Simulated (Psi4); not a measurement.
**wB97X/def2-SVP (core potential) run of SnNH4F (SMILES [NH2][SnH2][F])**

What is the vertical ionisation energy of SnNH4F at wB97X/def2-SVP (core potential)? 

The results are computed with Psi4 1.11.

1 further run of the same task is left out (set aside as unsound or not needed).

## Step 1: The structure to begin with

SnNH4F: 7 atoms, total charge 0, spin state singlet. As SMILES, `[NH2][SnH2][F]`. The shape is that of a PBE0-D4/def2-TZVP optimisation. This is one conformer, not always the lowest.

Bond lengths: N1–Sn2 1.995 Å, Sn2–F3 1.926 Å, N1–H4 1.008 Å, N1–H5 1.008 Å, Sn2–H6 1.699 Å, Sn2–H7 1.699 Å. Angles: N1–Sn2–F3 105.2°, N1–Sn2–H6 111.6°, N1–Sn2–H7 111.8°, F3–Sn2–H6 103.8°, F3–Sn2–H7 103.8°, Sn2–N1–H4 117.7°, Sn2–N1–H5 117.8°, H6–Sn2–H7 119.0°, H4–N1–H5 110.3°.

## Step 2: Energy and gradient at wB97X/def2-SVP (core potential)

Contents of fh4nsn.py:

```python
import psi4

psi4.set_memory(2200000000)
psi4.set_num_threads(1)
psi4.set_output_file('fh4nsn.out', False)

m = psi4.geometry("""
0 1
N     -0.824600     0.088300    -0.943000
Sn     0.497700    -0.065100     0.542900
F      0.233900    -1.827500     1.272400
H     -1.584200     0.741400    -0.829600
H     -0.469500     0.125500    -1.885700
H      0.113100     0.971100     1.833800
H      2.094900    -0.101800    -0.036600
symmetry c1
no_reorient
no_com
""")

psi4.set_options({
    'basis': 'def2-SVP',
    'puream': True,
    'e_convergence': 1e-09,
    'd_convergence': 1e-08,
    'scf_type': 'pk',
    'dft_radial_points': 99,
    'dft_spherical_points': 590,
})

energy_value, wavefunction = psi4.gradient('wb97x', return_wfn=True)
print('gradient / Eh bohr^-1')
print(energy_value.np.round(6))
print(f'energy = {wavefunction.energy():.10f} Eh')
for k, v in sorted(psi4.core.scalar_variables().items()):
    print(f'{k:45s} {v:18.10f}')
```

Launch:

```
$ python fh4nsn.py
```

fh4nsn.out:

```text
[...]
    !!!  WARNING: ECP capability is in beta. Please check occupations closely.  !!!
[...]
  Running in c1 symmetry.
[...]
  Nuclear repulsion =  145.283382765587589
[...]
  Multiplicity = 1
[...]
  Nalpha       = 21
  Nbeta        = 21
[...]
    Number of basis functions: 74
[...]
   @RKS iter   1:  -370.94876188762083   -1.86582e+00   1.02442e-02 DIIS/ADIIS
[...]
   @RKS iter  12:  -371.18546575060230   -1.47793e-12   2.09331e-09 DIIS
[...]
    Orbital Energies [Eh]
    ---------------------
    Doubly Occupied:
       1A    -24.666667     2A    -14.390893     3A     -5.225363
       4A     -3.575927     5A     -3.573845     6A     -3.573235
       7A     -1.223761     8A     -1.167213     9A     -1.162445
      10A     -1.159322    11A     -1.158682    12A     -1.130846
      13A     -0.946521    14A     -0.640839    15A     -0.592837
      16A     -0.494417    17A     -0.481708    18A     -0.480677
      19A     -0.441596    20A     -0.422979    21A     -0.363009
[...]
  @RKS Final Energy:  -371.18546575060230
   => Energetics <=
    Nuclear Repulsion Energy =            145.2833827655875893
    One-Electron Energy =                -882.3876202020846904
    Two-Electron Energy =                 391.7391790624030250
    DFT Exchange-Correlation Energy =     -25.8204073765082072
    Empirical Dispersion Energy =           0.0000000000000000
    VV10 Nonlocal Energy =                  0.0000000000000000
    Total Energy =                       -371.1854657506023045
[...]
 Multipole Moments:
 ------------------------------------------------------------------------------------
     Multipole            Electronic (a.u.)      Nuclear  (a.u.)        Total (a.u.)
 ------------------------------------------------------------------------------------
 L = 1.  Multiply by 2.5417464519 to convert [e a0] to [Debye]
 Dipole X            :        -13.8714669           14.0531373            0.1816704
 Dipole Y            :         30.7222522          -29.3387540            1.3834982
 Dipole Z            :        -30.6054923           30.0018589           -0.6036334
 Magnitude           :                                                    1.5203436
[...]
  -Total Gradient:
     Atom            X                  Y                   Z
    ------   -----------------  -----------------  -----------------
       1       -0.000657776024     0.000394503394    -0.001067889177
       2       -0.002293034591    -0.003999568150    -0.000133631648
       3        0.000833632800     0.008529913280    -0.004013945991
       4        0.005044222177    -0.002949108712    -0.000195918779
       5       -0.001227732832     0.000472305202     0.005798668199
       6       -0.000254393406    -0.001339099595    -0.000357273257
       7       -0.000994373384    -0.000940411750     0.000345519357
[...]
```

On the terminal:

```text
gradient / Eh bohr^-1
[[-0.000658  0.000395 -0.001068]
 [-0.002293 -0.004    -0.000134]
 [ 0.000834  0.00853  -0.004014]
 [ 0.005044 -0.002949 -0.000196]
 [-0.001228  0.000472  0.005799]
 [-0.000254 -0.001339 -0.000357]
 [-0.000994 -0.00094   0.000346]]
energy = -371.1854657506 Eh
CURRENT ENERGY                                   -371.1854657506
CURRENT REFERENCE ENERGY                         -371.1854657506
DD SOLVATION ENERGY                                 0.0000000000
DFT FUNCTIONAL TOTAL ENERGY                      -371.1854657506
DFT TOTAL ENERGY                                 -371.1854657506
DFT VV10 ENERGY                                     0.0000000000
DFT XC ENERGY                                     -25.8204073765
GRID ELECTRONS ALPHA                               20.9999965197
GRID ELECTRONS BETA                                20.9999965197
GRID ELECTRONS TOTAL                               41.9999930393
NUCLEAR REPULSION ENERGY                          145.2833827656
ONE-ELECTRON ENERGY                              -882.3876202021
PCM POLARIZATION ENERGY                             0.0000000000
PE ENERGY                                           0.0000000000
SCF ITERATION ENERGY                             -371.1854657506
SCF ITERATIONS                                     12.0000000000
SCF TOTAL ENERGY                                 -371.1854657506
TWO-ELECTRON ENERGY                               391.7391790624
XC GRID RADIAL POINTS                              99.0000000000
XC GRID SPHERICAL POINTS                          590.0000000000
XC GRID TOTAL POINTS                           390088.0000000000
```

Run time: 15 s. Hardware: 1 thread of Intel Xeon 6975P-C (Granite Rapids), shared host; peak memory 0.98 GiB.

## Step 3: The doublet cation at the same level

Contents of job.json:

```json
{
  "schema_name": "qcschema_input",
  "schema_version": 1,
  "molecule": {
    "schema_name": "qcschema_molecule",
    "schema_version": 2,
    "symbols": ["N", "Sn", "F", "H", "H", "H", "H"],
    "geometry": [-1.55826816, 0.16686282, -1.78201174, 0.94051669, -0.12302117, 1.02593231, 0.44200694, -3.45347449, 2.40448752, -2.99370413, 1.40104295, -1.56771679, -0.88722642, 0.23716063, -3.56345655, 0.21372802, 1.83511304, 3.46537977, 3.95878726, -0.19237412, -0.06916398],
    "molecular_charge": 1,
    "molecular_multiplicity": 2,
    "fix_symmetry": "c1",
    "fix_com": true,
    "fix_orientation": true
  },
  "driver": "gradient",
  "model": {
    "method": "wb97x",
    "basis": "def2-SVP"
  },
  "keywords": {
    "reference": "uks",
    "puream": true,
    "e_convergence": 1e-09,
    "d_convergence": 1e-08,
    "scf_type": "pk",
    "dft_radial_points": 99,
    "dft_spherical_points": 590,
    "maxiter": 100,
    "scf_properties": ["DIPOLE", "LOWDIN_CHARGES", "WIBERG_LOWDIN_INDICES"]
  }
}
```

Launch:

```
$ psi4 --qcschema job.json -n 1 --memory 2200MB
```

stdout:

```text
[...]
    !!!  WARNING: ECP capability is in beta. Please check occupations closely.  !!!
[...]
  Running in c1 symmetry.
[...]
  Nuclear repulsion =  145.283382864976971
[...]
  Multiplicity = 2
[...]
  Nalpha       = 21
  Nbeta        = 20
[...]
    Number of basis functions: 74
[...]
   @UKS iter   1:  -370.45920377608331   -1.46507e+00   1.05458e-02 DIIS/ADIIS
[...]
   @UKS iter  18:  -370.82052986648711   -8.46967e-12   8.76719e-09 DIIS
[...]
   @S^2 Observed:                7.543921532E-01
[...]
    Orbital Energies [Eh]
    ---------------------
    Alpha Occupied:
       1A    -24.869341     2A    -14.780961     3A     -5.455850
       4A     -3.809667     5A     -3.804325     6A     -3.799961
       7A     -1.437271     8A     -1.410607     9A     -1.392077
      10A     -1.390190    11A     -1.386134    12A     -1.348373
      13A     -1.310293    14A     -0.940125    15A     -0.908373
      16A     -0.797353    17A     -0.757018    18A     -0.679894
      19A     -0.672551    20A     -0.649950    21A     -0.621879
    Alpha Virtual:
      22A     -0.147492    23A     -0.119628    24A     -0.085843
      25A     -0.039567    26A     -0.031941    27A     -0.022653
[...]
  @UKS Final Energy:  -370.82052986648711
   => Energetics <=
    Nuclear Repulsion Energy =            145.2833828649769714
    One-Electron Energy =                -871.9509684529795095
    Two-Electron Energy =                 381.5115487806046417
    DFT Exchange-Correlation Energy =     -25.6644930590891924
    Empirical Dispersion Energy =           0.0000000000000000
    VV10 Nonlocal Energy =                  0.0000000000000000
    Total Energy =                       -370.8205298664871066
[...]
 Multipole Moments:
 ------------------------------------------------------------------------------------
     Multipole            Electronic (a.u.)      Nuclear  (a.u.)        Total (a.u.)
 ------------------------------------------------------------------------------------
 L = 1.  Multiply by 2.5417464519 to convert [e a0] to [Debye]
 Dipole X            :        -14.5288173           14.0531373           -0.4756801
 Dipole Y            :         30.7589217          -29.3387539            1.4201677
 Dipole Z            :        -31.3622932           30.0018588           -1.3604344
 Magnitude           :                                                    2.0233462
[...]
  -Total Gradient:
     Atom            X                  Y                   Z
    ------   -----------------  -----------------  -----------------
       1        0.018472845532    -0.012971137672     0.027048731486
       2       -0.061044378635     0.021290766272    -0.077007263539
       3        0.004578485925    -0.004188015757     0.007240915475
       4        0.025166328022    -0.006380143565     0.001595418469
       5        0.000467842320     0.007278264343     0.025084623044
       6        0.006675034039    -0.002467634206     0.008145561822
       7        0.006390548135    -0.002333341717     0.008506775250
[...]
```

The result, in JSON:

```text
{
 "driver": "gradient",
 "model": {
  "method": "wb97x",
  "basis": "def2-SVP"
 },
 "success": true,
 "return_result": [0.018472845532334418, -0.01297113767184413, 0.027048731486196242, -0.06104437863517368, 0.021290766272220214, -0.07700726353910947, 0.004578485925287605, -0.004188015756690103, 0.007240915474856405, 0.025166328022042023, -0.006380143565486773, 0.0015954184687464595, 0.0004678423200179249, 0.007278264342552316, 0.02508462304431247, 0.0066750340389467, -0.0024676342057939615, 0.008145561821511299, 0.006390548134908108, -0.002333341717004606, 0.008506775250240083],
 "properties": {
  "calcinfo_nbasis": 74,
  "calcinfo_nmo": 74,
  "calcinfo_nalpha": 21,
  "calcinfo_nbeta": 20,
  "calcinfo_natom": 7,
  "nuclear_repulsion_energy": 145.28338286497697,
  "return_energy": -370.8205298664871,
  "return_gradient": [0.018472845532334418, -0.01297113767184413, 0.027048731486196242, -0.06104437863517368, 0.021290766272220214, -0.07700726353910947, 0.004578485925287605, -0.004188015756690103, 0.007240915474856405, 0.025166328022042023, -0.006380143565486773, 0.0015954184687464595, 0.0004678423200179249, 0.007278264342552316, 0.02508462304431247, 0.0066750340389467, -0.0024676342057939615, 0.008145561821511299, 0.006390548134908108, -0.002333341717004606, 0.008506775250240083],
  "scf_one_electron_energy": -871.9509684529795,
  "scf_two_electron_energy": 381.51154878060464,
  "scf_xc_energy": -25.664493059089192,
  "scf_dipole_moment": [-0.47568008409212226, 1.4201677402964208, -1.360434441664541],
  "scf_total_energy": -370.8205298664871,
  "scf_total_gradient": [0.018472845532334418, -0.01297113767184413, 0.027048731486196242, -0.06104437863517368, 0.021290766272220214, -0.07700726353910947, 0.004578485925287605, -0.004188015756690103, 0.007240915474856405, 0.025166328022042023, -0.006380143565486773, 0.0015954184687464595, 0.0004678423200179249, 0.007278264342552316, 0.02508462304431247, 0.0066750340389467, -0.0024676342057939615, 0.008145561821511299, 0.006390548134908108, -0.002333341717004606, 0.008506775250240083],
  "scf_iterations": 18
 }
}
```

Wall time 24 s (1 thread of Intel Xeon 6975P-C (Granite Rapids), shared host); peak memory 0.99 GiB.

## Step 4: Summary of results

Level: wB97X/def2-SVP (core potential).

```
                                          quantity          value
                      singlet SnNH4F: total energy  -371.18547 Eh
                     singlet SnNH4F: dipole moment         3.86 D
                       singlet SnNH4F: HOMO energy       -9.88 eV
                       singlet SnNH4F: LUMO energy        2.27 eV
                     singlet SnNH4F: HOMO–LUMO gap       12.15 eV
          singlet SnNH4F: largest force on an atom     0.487 eV/Å
                      doublet cation: total energy  -370.82053 Eh
doublet cation: HOMO energy (highest over α and β)      -16.85 eV
 doublet cation: LUMO energy (lowest over α and β)       -9.97 eV
                              doublet cation: ⟨S²⟩          0.754
          doublet cation: largest force on an atom     5.170 eV/Å
vertical ionisation energy (to the doublet cation)       9.930 eV
```

What this shows: Removing an electron at fixed nuclei costs 9.93 eV (958 kJ/mol). The largest force (singlet SnNH4F) is 0.49 eV/Å: the shape isn't a stationary point for this species at this level. The negative HOMO energy of the first species, 9.88 eV, lies 0.05 eV below that difference.
